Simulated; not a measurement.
# ZnO3: one candidate of a structure search

Aim: relax a trial structure of ZnO3 and see where it ends.

Computed with an electronic-structure code (DFT PBE, scalar-relativistic, plane waves, PAW, unless a step's input says otherwise).

**1. The structure to begin with**

Symmetry: Pmmm, No. 47, orthorhombic system. The conventional cell has a = 2.718 Å, b = 3.613 Å, c = 17.000 Å, α = 90.00°, β = 90.00°, γ = 90.00°. Around Zn (site symmetry mmm) lie 6 O at 1.79 to 1.81 Å. Around O (site symmetry mm2) lie 2 Zn at 1.79 Å. O (site symmetry mmm) has 2 Zn at 1.81 Å as nearest neighbours.

Structure file:

```
CELL_PARAMETERS angstrom
2.71801 0.00000 0.00000
0.00000 3.61316 0.00000
0.00000 0.00000 17.00000
ATOMIC_POSITIONS crystal
Zn 0.00000 0.00000 0.50000
O 0.50000 0.00000 0.56895
O 0.50000 0.00000 0.43105
O 0.00000 0.50000 0.50000
```

The cell is invented: species swapped into a sheet modelled on a layer of CrO3, with Zn on the Cr sites. The dimensions are guesses.

It is a sheet, periodic along a and b, with vacuum along c; volumes and pressures of the box carry no meaning, and space groups named for it are those of the box.

**2. A first look at the guess**

The input, input.yaml:

```yaml
crystal:
  lattice:
    - [2.71800862, 0.0, 0.0]
    - [0.0, 3.61315824, 0.0]
    - [0.0, 0.0, 17.0]
  atoms:
    - { symbol: Zn, position: [0.0, 0.0, 0.5] }
    - { symbol: O, position: [0.5, 0.0, 0.56894822] }
    - { symbol: O, position: [0.5, 0.0, 0.43105178] }
    - { symbol: O, position: [0.0, 0.5, 0.5] }
  periodic: [true, true, false]
basis:
  ecutwfc: 420
kpoints:
  mp_grid: { grid: [6, 6, 1] }
hamiltonian:
  xc: pbe
scf:
  occupations: { method: gaussian, width: 0.1 }
  lower_state_search: "off"
output:
  forces: true
  stress: true
  eigenvalues: true
```

Launch:

```bash
dft run input.yaml --threads 1 --pin off --max-ram 2048MiB --backend cpu --events-out ev --progress --plain --runs-dir out
```

The log of the run, cut to the lines that bear on the results:

```text
[...]
SCF converged after 10 iterations
Free energy (F): -5010.234776 eV
[...]
E sigma→0 (E₀):  -5010.220389 eV
Entropy (-TS):   -0.028776 eV (-7.194 meV/atom)
Fermi energy:    -8.199315 eV
[...]
--- Forces (eV/Å), atoms counted from 1 ---
  atom   1  Zn    -0.00000000     0.00000000     0.00000000
  atom   2  O      0.00000000     0.00000000     2.09485752
  atom   3  O      0.00000000     0.00000000    -2.09485752
  atom   4  O      0.00000000     0.00000000     0.00000000
[...]
--- 2D stress c σ (N/m, compression-positive) ---
       14.346683      -0.000000       0.000000
       -0.000000      13.990521       0.000000
        0.000000       0.000000       0.000000
  P = ½ c Tr σ = 14.1686 N/m
--- Band table (eV; the first three rows and the last of 16) ---
  k-point 0: bands = ["-27.6245", "-25.3139", "-25.1947", "-16.6592", "-16.3506", "-15.4050", "-15.0965", "-14.2629", "-13.3878", "-10.6185", "-10.6107", "-9.8637", "-9.2930", "-8.8673", "-8.4990", "-8.1025", "-7.4583", "-0.6437", "-0.3282"]
[...]
```

It took 5.3 s on 1 thread of Arm Neoverse V2, shared host; peak memory 0.45 GiB.

Read-out: largest force 2.09 eV/Å, gap on this mesh none (metal). A cheap, loose relaxation comes first.

**3. Spin check on a coarse mesh**

The input, input.yaml:

```yaml
crystal:
  lattice:
    - [2.71800862, 0.0, 0.0]
    - [0.0, 3.61315824, 0.0]
    - [0.0, 0.0, 17.0]
  atoms:
    - { symbol: Zn, position: [0.0, 0.0, 0.5] }
    - { symbol: O, position: [0.5, 0.0, 0.56894822], spin: 1.0 }
    - { symbol: O, position: [0.5, 0.0, 0.43105178], spin: 1.0 }
    - { symbol: O, position: [0.0, 0.5, 0.5], spin: 1.0 }
  periodic: [true, true, false]
basis:
  ecutwfc: 420
kpoints:
  mp_grid: { grid: [6, 6, 1] }
hamiltonian:
  xc: pbe
scf:
  occupations: { method: gaussian, width: 0.1 }
  lower_state_search: "off"
output:
  forces: true
  stress: true
  eigenvalues: true
  populations: true
magnetization:
  spin_polarized: true
```

Launch:

```bash
dft run input.yaml --threads 1 --pin off --max-ram 2048MiB --backend cpu --events-out ev --progress --plain --runs-dir out
```

The log of the run, cut to the lines that bear on the results:

```text
[...]
SCF converged after 23 iterations
Magnetization: 3.1773 μB (16.5887 up, 13.4113 down)
Absolute magnetization: 3.2526 μB (∫|ρ↑−ρ↓|, with the PAW one-centre terms)
Spin contamination: 0.0103 ħ² per cell (⟨S²⟩ above its minimum at these occupations)
[...]
        0.000000       0.000000       0.000000
  P = ½ c Tr σ = 17.6259 N/m
--- Band table (eV; the first three rows and the last of 32) ---
[... band rows left out ...]
[...]
  ° read free of the cell's end (the report's vacuum.weakly_bound_levels)
--- Löwdin populations: 4 sites ---
  site symbol       q [e]    m [muB]
     0     Zn     10.0878     0.1801
     1      O      6.5745     1.0005
     2      O      6.5745     1.0005
     3      O      6.6032     1.0156
  spilling = 0.005332 (of n_electrons = 30.000000)
```

Run time: 22 s. Hardware: 1 thread of Arm Neoverse V2, shared host; peak memory 0.54 GiB.

Site by site:

```
atom  moment in the atom's sphere (μB)  Löwdin electrons
 Zn1                              0.24             10.09
  O2                              0.82              6.57
  O3                              0.82              6.57
  O4                              0.87              6.60
```

The Löwdin counts miss 0.16 of the 30 electrons, which the atomic orbitals do not span, so they are no charges.

The same cell is solved with trial moments on O. The largest site moment that stays is 0.87 μB and the cell's total 3.18 μB. The workflow keeps spin only above 0.25 μB on a site, so spin is kept from here on.

(Continued in part 2 of 4.)
